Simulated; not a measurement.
# Al9 slab: levels of theory

The task, for Al9 slab: compare levels of theory; the runs are relaxing the atoms and single point.

Method: DFT PBE, scalar-relativistic, plane waves, PAW, and further levels as typed in the inputs.

## Step 1: The system as given

Symmetry: P4/mmm, No. 123, tetragonal system. Conventional cell: a = 2.864 Å, b = 2.864 Å, c = 32.200 Å, α = 90.00°, β = 90.00°, γ = 90.00°. Al (site symmetry 4mm) is surrounded by 8 Al at 2.86 Å. Al (site symmetry 4mm) is surrounded by 12 Al at 2.86 Å. Al (site symmetry 4/mmm) is surrounded by 12 Al at 2.86 Å.

As a file:

```
Al
1.0
     2.86378    0.00000    0.00000
     0.00000    2.86378    0.00000
     0.00000    0.00000   32.20000
Al
9
Cartesian
  0.0000 0.0000 8.0000
  1.4319 1.4319 10.0250
  0.0000 0.0000 12.0500
  1.4319 1.4319 14.0750
  0.0000 0.0000 16.1000
  1.4319 1.4319 18.1250
  0.0000 0.0000 20.1500
  1.4319 1.4319 22.1750
  0.0000 0.0000 24.2000
```

## Step 2: Relaxing the atoms: Al9 slab, no spin

File input.yaml:

```yaml
crystal:
  lattice:
    - [2.8637824638, 0.0, 0.0]
    - [0.0, 2.8637824638, 0.0]
    - [0.0, 0.0, 32.2]
  atoms:
    - { symbol: Al, position: [0.0, 0.0, 0.248447205] }
    - { symbol: Al, position: [0.5, 0.5, 0.3113354037] }
    - { symbol: Al, position: [0.0, 0.0, 0.3742236025] }
    - { symbol: Al, position: [0.5, 0.5, 0.4371118012] }
    - { symbol: Al, position: [0.0, 0.0, 0.5] }
    - { symbol: Al, position: [0.5, 0.5, 0.5628881988] }
    - { symbol: Al, position: [0.0, 0.0, 0.6257763975] }
    - { symbol: Al, position: [0.5, 0.5, 0.6886645963] }
    - { symbol: Al, position: [0.0, 0.0, 0.751552795] }
scf:
  occupations: { method: gaussian, width: 0.05 }
output:
  forces: true
  stress: false
  write_density: true
  write_potential: true
  elf: true
  volumetric_format: npy
kpoints:
  mp_grid: { grid: [20, 20, 1] }
efield:
  axis: 3
  dipole_correction: true
hamiltonian:
  xc: pbe
relax:
  f_tol: 0.01
  max_steps: 120
```

The run is started by

```sh
dft run input.yaml --threads 4 --pin off --max-ram 11776MiB --backend cpu --events-out ev --progress --plain --runs-dir out
```

Standard output:

```text
Warning: RAYON_NUM_THREADS=4 ignored (pool sized by the plan → 4); use --threads N
Engine: dft, x86_64-unknown-linux-gnu
Pseudopotentials: kind: paw
Pseudopotential: Al, paw, valence charge 3, recommended cutoff 420 eV (normal), Al.paw
Functional definition: PBE
  parameter kappa = 0.804
  parameter beta = 0.06672455060314922
  exchange = pbe_x(kappa = kappa, mu = beta*pi^2/3)
  correlation = pbe_c(beta = beta)
Crystal: 9 atoms, lattice volume = 264.080 Å³
Basis set: ecut = 420 eV, 5167 PW (Γ), exchange–correlation on 40×40×432 points (8 copies of the dense FFT grid, shifted against one another)
Bands: 23, of which v1, the nominal top of the filled ones, is band 14 counted from 1 (13 counted from 0)
Symmetry: 8 space group operations
k-points: 66 of 400
Non-local potential: Al, projectors of the file, l = 0: 2, l = 1: 2, l = 2: 1
PAW form: soft (Blöchl's): semilocal exchange-correlation on the pseudo side does not see the compensation charge
PAW one-centre angular grid: Al, 110 points (default); XC on 64 Gauss nodes
Initial density: superposition of atomic densities (neutral atoms: chi_scale 0, normalization atom), corrected by the library's trained network
Initial wavefunctions: pseudopotential atomic-orbital guess
Functional: x = pbe(κ = 0.804, μ = 0.2195149727645171), c = pbe(β = 0.06672455060314922)
SCF iter   1: F=—  HF=-4836.550810 eV  |F-HF|=—  |Δ(HF+E_count)|=         —  Δρ=1.93e-3  dr2=5.93e-1  ethr=1.77e-3  p=0.000 e·Å  D=7.76e-14 V/Å  ΔV_dip=-0.00 eV  dr2_dipole=7.15e-7  V_vac-E_F(+/−)=4.03/4.03 eV  ⟨swp⟩=9.7  Hψ=10423  notcnv=0  defer=15
efield: sawtooth ramp at fractional position 0.9500 (placed from the atoms, in the widest stretch of the axis that holds none; the zero of the levels goes with the place), width 0.1000; the density the first Hamiltonian is built on has a dipole p = 0.000 e·Å; the dipole correction subtracts the counter field D = 7.76e-14 V/Å, which shifts the + side's vacuum level by -0.00 eV against the − side's; the planar-averaged density in the ramp window peaks in size at 1.3e-4 e/Å³
preconditioner: auto → LDOS  [metal: Δε(μ)=0.010 eV  Ē_g=6.746 eV  σ=0.050 eV  W_gap=0.12  n_scr=18 (ndim 8)  ℏωp=11.9 eV  f_vac=0.355  D(μ)=4.43/eV (n_scr^D=16)  β→1.0]
SCF iter   2: F=—  HF=-4836.535457 eV  |F-HF|=—  |Δ(HF+E_count)|=   1.54e-2  Δρ=5.50e-4  dr2=1.03e-2  ethr=1.77e-3  p=-0.000 e·Å  D=-2.27e-6 V/Å  ΔV_dip=0.00 eV  dr2_dipole=1.13e-7  V_vac-E_F(+/−)=4.22/4.22 eV  ⟨swp⟩=1.1  Hψ=2066  notcnv=0  defer=63
SCF iter   3: F=—  HF=-4836.535355 eV  |F-HF|=—  |Δ(HF+E_count)|=   1.02e-4  Δρ=1.82e-4  dr2=6.94e-4  ethr=3.80e-5  p=0.000 e·Å  D=1.80e-6 V/Å  ΔV_dip=-0.00 eV  dr2_dipole=5.01e-9  V_vac-E_F(+/−)=4.23/4.23 eV  ⟨swp⟩=1.4  Hψ=1460  notcnv=0  defer=148
SCF iter   4: F=—  HF=-4836.535795 eV  |F-HF|=—  |Δ(HF+E_count)|=   4.40e-4  Δρ=4.39e-5  dr2=2.05e-5  ethr=2.57e-6  p=0.000 e·Å  D=3.39e-7 V/Å  ΔV_dip=-0.00 eV  dr2_dipole=3.82e-11  V_vac-E_F(+/−)=4.23/4.23 eV  ⟨swp⟩=2.2  Hψ=2076  notcnv=0  defer=148
iter 5 did not close the SCF: its close was put off for the readings that it lacked (scf_convergence_deferred on its scf_iter line)
SCF iter   5: F=-4836.535795 eV  HF=-4836.535796 eV  |F-HF|=9.63e-7  |Δ(HF+E_count)|=   5.14e-7  Δρ=9.52e-6  dr2=1.46e-6  ethr=7.58e-8  p=0.000 e·Å  D=3.36e-8 V/Å  ΔV_dip=-0.00 eV  dr2_dipole=4.02e-12  V_vac-E_F(+/−)=4.23/4.23 eV  ⟨swp⟩=2.4  Hψ=2228  notcnv=0  defer=148
SCF iter   6: F=-4836.535796 eV  HF=-4836.535796 eV  |F-HF|=3.46e-9  |Δ(HF+E_count)|=   7.02e-8  Δρ=2.81e-6  dr2=6.91e-8  ethr=5.41e-9  p=0.000 e·Å  D=3.20e-8 V/Å  ΔV_dip=-0.00 eV  dr2_dipole=1.79e-12  V_vac-E_F(+/−)=4.23/4.23 eV  ⟨swp⟩=9.6  Hψ=11111  notcnv=0
SCF 1 converged in 6 iterations: F = -4836.535796 eV  dr2 = 6.91e-8
relax step   1: F+E_penalty+E_count = -4836.53579602 eV  Δ(F+E_penalty+E_count) = +0.000e0 eV  max|allowed force component| = 5.787e-2 eV/Å  Δτ_max = 0.0000 Å  (6 SCF iters, dr2 threshold 2.50e-6 eV, accepted)
Initial density: handed on by an earlier stage of this run
Initial wavefunctions: those handed on with the density
iter 1 solved again at ethr=2.63e-4 eV; its pass at ethr=3.10e-3 eV (dr2=7.11e-2 eV) is discarded
SCF iter   1: F=—  HF=-4836.539741 eV  |F-HF|=—  |Δ(HF+E_count)|=         —  Δρ=8.95e-4  dr2=7.51e-2  ethr=2.63e-4  p=0.000 e·Å  D=3.20e-8 V/Å  ΔV_dip=-0.00 eV  dr2_dipole=2.94e-13  V_vac-E_F(+/−)=4.24/4.24 eV  ⟨swp⟩=1.0  Hψ=5343  notcnv=0  defer=227
efield: sawtooth ramp at fractional position 0.9500 (handed on by an earlier solve), width 0.1000; the density the first Hamiltonian is built on has a dipole p = 0.000 e·Å; the dipole correction subtracts the counter field D = 3.20e-8 V/Å, which shifts the + side's vacuum level by -0.00 eV against the − side's; the planar-averaged density in the ramp window peaks in size at 1.5e-6 e/Å³
preconditioner: auto → LDOS  [metal: Δε(μ)=0.009 eV  Ē_g=6.749 eV  σ=0.050 eV  W_gap=0.10  n_scr=18 (ndim 8)  ℏωp=11.9 eV  f_vac=0.354  D(μ)=4.85/eV (n_scr^D=18)  β→1.0]
SCF iter   2: F=—  HF=-4836.537647 eV  |F-HF|=—  |Δ(HF+E_count)|=   2.09e-3  Δρ=2.28e-4  dr2=4.04e-3  ethr=2.63e-4  p=0.000 e·Å  D=3.18e-8 V/Å  ΔV_dip=-0.00 eV  dr2_dipole=1.40e-12  V_vac-E_F(+/−)=4.22/4.22 eV  ⟨swp⟩=1.1  Hψ=1305  notcnv=0  defer=227
SCF iter   3: F=—  HF=-4836.537349 eV  |F-HF|=—  |Δ(HF+E_count)|=   2.98e-4  Δρ=1.05e-4  dr2=1.45e-4  ethr=1.50e-5  p=-0.000 e·Å  D=-1.25e-7 V/Å  ΔV_dip=0.00 eV  dr2_dipole=3.20e-13  V_vac-E_F(+/−)=4.21/4.21 eV  ⟨swp⟩=2.1  Hψ=1902  notcnv=0  defer=227
SCF iter   4: F=—  HF=-4836.537798 eV  |F-HF|=—  |Δ(HF+E_count)|=   4.49e-4  Δρ=1.73e-5  dr2=4.29e-6  ethr=5.37e-7  p=-0.000 e·Å  D=-5.04e-8 V/Å  ΔV_dip=0.00 eV  dr2_dipole=6.19e-15  V_vac-E_F(+/−)=4.21/4.21 eV  ⟨swp⟩=2.1  Hψ=1893  notcnv=0  defer=227
SCF iter   5: F=—  HF=-4836.537799 eV  |F-HF|=—  |Δ(HF+E_count)|=   8.82e-7  Δρ=4.99e-6  dr2=2.48e-7  ethr=7.75e-10  p=0.000 e·Å  D=2.69e-9 V/Å  ΔV_dip=-0.00 eV  dr2_dipole=6.99e-14  V_vac-E_F(+/−)=4.21/4.21 eV  ⟨swp⟩=11.6  Hψ=11114  notcnv=0
SCF iter   6: F=-4836.537799 eV  HF=-4836.537799 eV  |F-HF|=6.49e-9  |Δ(HF+E_count)|=   2.47e-8  Δρ=1.18e-6  dr2=9.62e-9  ethr=7.75e-10  p=-0.000 e·Å  D=-5.18e-9 V/Å  ΔV_dip=0.00 eV  dr2_dipole=1.77e-15  V_vac-E_F(+/−)=4.21/4.21 eV  ⟨swp⟩=10.4  Hψ=9742  notcnv=0
SCF 2 converged in 6 iterations: F = -4836.537799 eV  dr2 = 9.62e-9
relax step   2: F+E_penalty+E_count = -4836.53779915 eV  Δ(F+E_penalty+E_count) = -2.003e-3 eV  max|allowed force component| = 2.307e-2 eV/Å  Δτ_max = 0.0272 Å  (6 SCF iters, dr2 threshold 2.09e-7 eV, accepted)
SCF iter   1: F=—  HF=-4836.537780 eV  |F-HF|=—  |Δ(HF+E_count)|=         —  Δρ=2.23e-4  dr2=1.46e-3  ethr=3.58e-4  p=-0.000 e·Å  D=-5.18e-9 V/Å  ΔV_dip=0.00 eV  dr2_dipole=2.09e-14  V_vac-E_F(+/−)=4.22/4.22 eV  ⟨swp⟩=2.6  Hψ=3193  notcnv=0  defer=221
efield: sawtooth ramp at fractional position 0.9500 (handed on by an earlier solve), width 0.1000; the density the first Hamiltonian is built on has a dipole p = -0.000 e·Å; the dipole correction subtracts the counter field D = -5.18e-9 V/Å, which shifts the + side's vacuum level by +0.00 eV against the − side's; the planar-averaged density in the ramp window peaks in size at 1.5e-6 e/Å³
preconditioner: auto → LDOS  [metal: Δε(μ)=0.010 eV  Ē_g=6.755 eV  σ=0.050 eV  W_gap=0.11  n_scr=18 (ndim 8)  ℏωp=11.9 eV  f_vac=0.355  D(μ)=4.90/eV (n_scr^D=18)  β→1.0]
SCF iter   2: F=—  HF=-4836.537676 eV  |F-HF|=—  |Δ(HF+E_count)|=   1.05e-4  Δρ=7.46e-5  dr2=7.18e-5  ethr=5.40e-6  p=-0.000 e·Å  D=-2.38e-8 V/Å  ΔV_dip=0.00 eV  dr2_dipole=2.37e-13  V_vac-E_F(+/−)=4.22/4.22 eV  ⟨swp⟩=2.4  Hψ=2688  notcnv=0  defer=221
SCF iter   3: F=—  HF=-4836.538150 eV  |F-HF|=—  |Δ(HF+E_count)|=   4.74e-4  Δρ=3.11e-5  dr2=1.42e-5  ethr=2.66e-7  p=-0.000 e·Å  D=-2.78e-8 V/Å  ΔV_dip=0.00 eV  dr2_dipole=1.39e-15  V_vac-E_F(+/−)=4.22/4.22 eV  ⟨swp⟩=2.4  Hψ=2027  notcnv=0  defer=221
SCF iter   4: F=—  HF=-4836.538150 eV  |F-HF|=—  |Δ(HF+E_count)|=   3.59e-7  Δρ=4.18e-6  dr2=5.79e-7  ethr=5.27e-8  p=-0.000 e·Å  D=-1.16e-8 V/Å  ΔV_dip=0.00 eV  dr2_dipole=2.19e-15  V_vac-E_F(+/−)=4.22/4.22 eV  ⟨swp⟩=2.2  Hψ=1870  notcnv=0  defer=221
SCF iter   5: F=-4836.538150 eV  HF=-4836.538150 eV  |F-HF|=3.69e-8  |Δ(HF+E_count)|=   5.65e-8  Δρ=1.22e-6  dr2=4.88e-8  ethr=3.70e-10  p=-0.000 e·Å  D=-9.18e-10 V/Å  ΔV_dip=0.00 eV  dr2_dipole=9.13e-14  V_vac-E_F(+/−)=4.22/4.22 eV  ⟨swp⟩=10.7  Hψ=9953  notcnv=0
SCF 3 converged in 5 iterations: F = -4836.538150 eV  dr2 = 4.88e-8
relax step   3: F+E_penalty+E_count = -4836.53815006 eV  Δ(F+E_penalty+E_count) = -3.509e-4 eV  max|allowed force component| = 5.492e-3 eV/Å  Δτ_max = 0.0132 Å  (5 SCF iters, accepted)
NSCF: frozen V_eff on 66 k-points
the band table was solved once a step of the walk had ended and its energy, with any forces and stress, was formed, with the checks that follow a solve (14411 applications of the Hamiltonian). They found nothing against the state; the energy, forces and stress were not computed again (output.eigenvalues in the input reference)
WARN: The output density's exchange-correlation potential varies sharply where the density is thin. Do not read a vacuum level from v_tot or v_xc, or from such a field of the output density. On a cell that repeats whose density bears no net charge and no dipole along the vacuum's axis use v_es (v_loc + v_h of the components); under efield.dipole_correction with no amplitude use v_es + v_field, which holds any external_charges[].barrier, or the levels of the report's work_function block, which leave it out; under a non-zero efield.amplitude the vacuum is tilted and has no level; on a cell that repeats and bears such a dipole with no correction it is tilted too, and efield.dipole_correction with no amplitude gives each side of its ramp a level where efield: is served; in a cell that repeats whose density bears a net charge (total_charge, or a fill off its count) it is curved and has none; of a slab under crystal.periodic whose density bears no net charge use v_es, which has a level on each side, short of where the two are joined; of another it falls or rises all the way out and has none; of a slab beside external_charges read slab_vacuum_level instead, which it has where they leave it neutral. The grid or the basis barely resolves most such structure, and the values can differ between equally converged runs; as a rule a tighter scf.convergence.dr2_threshold does not remove it. Where the density itself ripples (under the LDA too) a higher basis.ecutwfc lessens it. The files hold the spikes' plane waves up to the density's cutoff. Files: v_tot_of_output_density and the like, and their columns of v_z.tsv (output.write_potential); v_xc_of_output_density and the like, and their columns of v_comp_z.tsv (output.write_potential_components). Measured: with its Gaussian average of σ = 0.25 Å subtracted twice, the exchange-correlation potential is over 0.1 eV at 42 of the grid points where the equally averaged density (valence and model cores) is under 1e-3 e/Å³, and 0.351 eV at the most among them, at an averaged density of 1.4e-8 e/Å³. The input density's (outcome.potential() and, of a run that writes arrays, v_tot and v_xc) is over 0.1 eV, so measured, at 2 points of its own thin density, 0.266 eV at the most. See output.write_potential in the manual, Limitations
SCF converged after 5 iterations
Free energy (F): -4836.538150 eV
Harris-Foulkes:  -4836.538150 eV  (|F-HF|=3.69e-8)
Internal energy: -4836.532021 eV  (E = F + TS)
E sigma→0 (E₀):  -4836.535085 eV
Entropy (-TS):   -0.006129 eV (-0.681 meV/atom)
Fermi energy:    2.683906 eV
Dipole field:    D = -0.000000 V/Å  (p = -0.000001 e·Å, saw-weighted, corrected)
Work function:   Φ+ = 4.2172 eV   Φ− = 4.2172 eV
Levels:          The Fermi level and band energies are counted from a zero that moves with the ramp; work functions are not
--- Per-component energies (eV) ---
  E_band       = -43.362298
  E_kinetic    = 199.427153
  E_local      = -8117.471980  (includes V_loc(G=0)·N_el)
  E_nonlocal   = 93.462979
  E_hartree    = 4035.204956
  E_xc         = -354.488949
  E_vxc        = -256.432289  (∫ρ·V_xc dr)
  E_paw        = -4205.797737  (= ΣΔE_a)
  E_vpaw       = -32.766642  (= ΣTr[D̂ρ^β])
  E_aug_tail   = -0.000020  (compensation charges beyond the density's cutoff)
  E_efield     = 0.000000  (sawtooth field / dipole correction)
  E_vefield    = 0.000000  (∫n·V_field dr)
  E_ewald      = 3513.131576
  E_smearing   = -0.006129  (= −TS)
  E_closure    = 0.000000  (closes the sum)
  Σ components = -4836.538150   (vs F -4836.538150, Δ=0.00e0)
--- Forces (eV/Å), atoms counted from 1 ---
  atom   1  Al    -0.00000000     0.00000000     0.00549227
  atom   2  Al     0.00000000     0.00000000    -0.00171473
  atom   3  Al    -0.00000000     0.00000000     0.00123346
  atom   4  Al    -0.00000000     0.00000000    -0.00100556
  atom   5  Al     0.00000000     0.00000000    -0.00000018
  atom   6  Al     0.00000000     0.00000000     0.00100581
  atom   7  Al     0.00000000     0.00000000    -0.00123350
  atom   8  Al    -0.00000000     0.00000000     0.00171467
  atom   9  Al     0.00000000     0.00000000    -0.00549222
  max |Σ_I F_I| component: 2.88e-8 eV/Å
--- Band table (eV; the first three rows and the last of 66) ---
  k-point 0: bands = ["-8.3748", "-8.0221", "-7.5160", "-6.8004", "-5.9101", "-4.8556", "-3.6178", "-2.2334", "-0.6283", "0.3057", "2.5503", "4.1730", "5.6074", "6.5555", "6.8856", "7.9234", "8.0248", "8.1090", "8.2552", "8.2552", "8.2694", "8.5683", "8.5683"]
  k-point 1: bands = ["-8.3297", "-7.9771", "-7.4712", "-6.7558", "-5.8658", "-4.8115", "-3.5741", "-2.1900", "-0.5851", "0.3474", "2.5922", "4.2137", "5.6484", "6.5974", "6.8138", "6.9270", "7.1471", "7.6063", "8.0743", "8.1237", "8.2924", "8.2937", "8.6067"]
  k-point 2: bands = ["-8.1946", "-7.8423", "-7.3368", "-6.6220", "-5.7327", "-4.6793", "-3.4429", "-2.0598", "-0.4555", "0.4723", "2.7160", "4.3303", "5.4474", "5.7553", "5.7834", "6.2553", "6.7268", "6.8988", "7.0721", "7.7191", "8.2043", "8.2862", "8.4090"]
  k-point 65: bands = ["-0.2066", "-0.2066", "0.1226", "0.1226", "0.5874", "0.5874", "1.0962", "1.1053", "1.2507", "1.2507", "1.4137", "1.4737", "1.8602", "1.9912", "2.0788", "2.0788", "2.4106", "2.8928", "3.0640", "3.0640", "3.3277", "3.8456", "4.2404"]
--- Relaxed structure (3 steps of the walk, 3 accepted, 0 SCFs on fresh bases) ---
  F+E_penalty+E_count = -4836.53815006 eV   max|allowed force component| = 5.492e-3 eV/Å
  atoms:
    - { symbol: Al, position: [2.1412989703296222e-34, 0.0, 0.2489090559939873] }
    - { symbol: Al, position: [0.49999999999999994, 0.49999999999999994, 0.31232463441823427] }
    - { symbol: Al, position: [3.759532543326817e-35, 0.0, 0.3751286022426087] }
    - { symbol: Al, position: [0.49999999999999994, 0.49999999999999994, 0.4379029723968931] }
    - { symbol: Al, position: [-1.0636441450219662e-33, 0.0, 0.500000000706764] }
    - { symbol: Al, position: [0.49999999999999994, 0.49999999999999994, 0.5620970273071703] }
    - { symbol: Al, position: [2.4775552971861825e-34, 0.0, 0.6248713983213987] }
    - { symbol: Al, position: [0.49999999999999994, 0.49999999999999994, 0.6876753655919166] }
    - { symbol: Al, position: [5.440814177609619e-35, 0.0, 0.7510909430210269] }
```

Wall time 30 s (4 threads of Intel Xeon Platinum 8259CL at 2.50GHz (Skylake/Cascade Lake), shared host); peak memory 0.75 GiB.

Relaxation path:

```csv
step,energy from step 1 (eV/cell),largest force component (eV/Å)
1,0.0000,0.0579
2,-0.0020,0.0231
3,-0.0024,0.0055
```

Step 1 is the start.

The cell repeats along c, and a dipole correction in the vacuum removes the field between the copies.

Density in a lattice plane of the grid's cell (edges 2.86 and 32.20 Å, at 0.000 of the third edge), which holds Al.

Values in e/Å³, 12 rows by 6 columns:
```
0.00 0.00 0.00 0.00 0.00 0.00
0.00 0.00 0.00 0.00 0.00 0.00
0.07 0.11 0.22 0.21 0.22 0.11
0.15 0.16 0.18 0.19 0.18 0.16
0.16 0.17 0.18 0.19 0.18 0.17
0.06 0.10 0.21 0.20 0.21 0.10
0.16 0.17 0.18 0.19 0.18 0.17
0.15 0.16 0.18 0.19 0.18 0.16
0.07 0.11 0.22 0.21 0.22 0.11
0.00 0.00 0.00 0.00 0.00 0.00
0.00 0.00 0.00 0.00 0.00 0.00
0.00 0.00 0.00 0.00 0.00 0.00
```
Columns run along the first of these edges and rows up along the second, over one cell in 6 and 12 even steps from the bottom left corner. Atoms in the plane (fractional): Al at (0.00, 0.25), Al at (0.00, 0.38), Al at (1.00, 0.50), Al at (0.00, 0.62), Al at (0.00, 0.75).

ELF in the same plane.

Ten even steps from ' ' (0.00) to '@' (0.74):
```
            
            
            
@@%%**==**%%
##..@@@@@@..
--++##%%##++
==##%%##%%##
==##%%##%%##
--==**##**==
==  ##%%##  
--==**##**==
==##%%##%%##
==##%%##%%##
--++##%%##++
##..@@@@@@..
@@%%**==**%%
            
            
            
            
```
Columns run along the first of these edges and rows up along the second, over one cell in 6 and 20 even steps from the bottom left corner. Atoms in the plane (fractional): Al at (0.00, 0.25), Al at (0.00, 0.38), Al at (1.00, 0.50), Al at (0.00, 0.62), Al at (0.00, 0.75).

Both are smooth fields of the valence electrons: close to the nuclei they are not physical.

Maxima of ELF outside the ion cores: 0.83 beside Al, off the lines to its neighbours, 1.2 Å from Al; 0.66 on the Al–Al line, 1.1 Å from Al.

(Continued in part 2 of 2.)
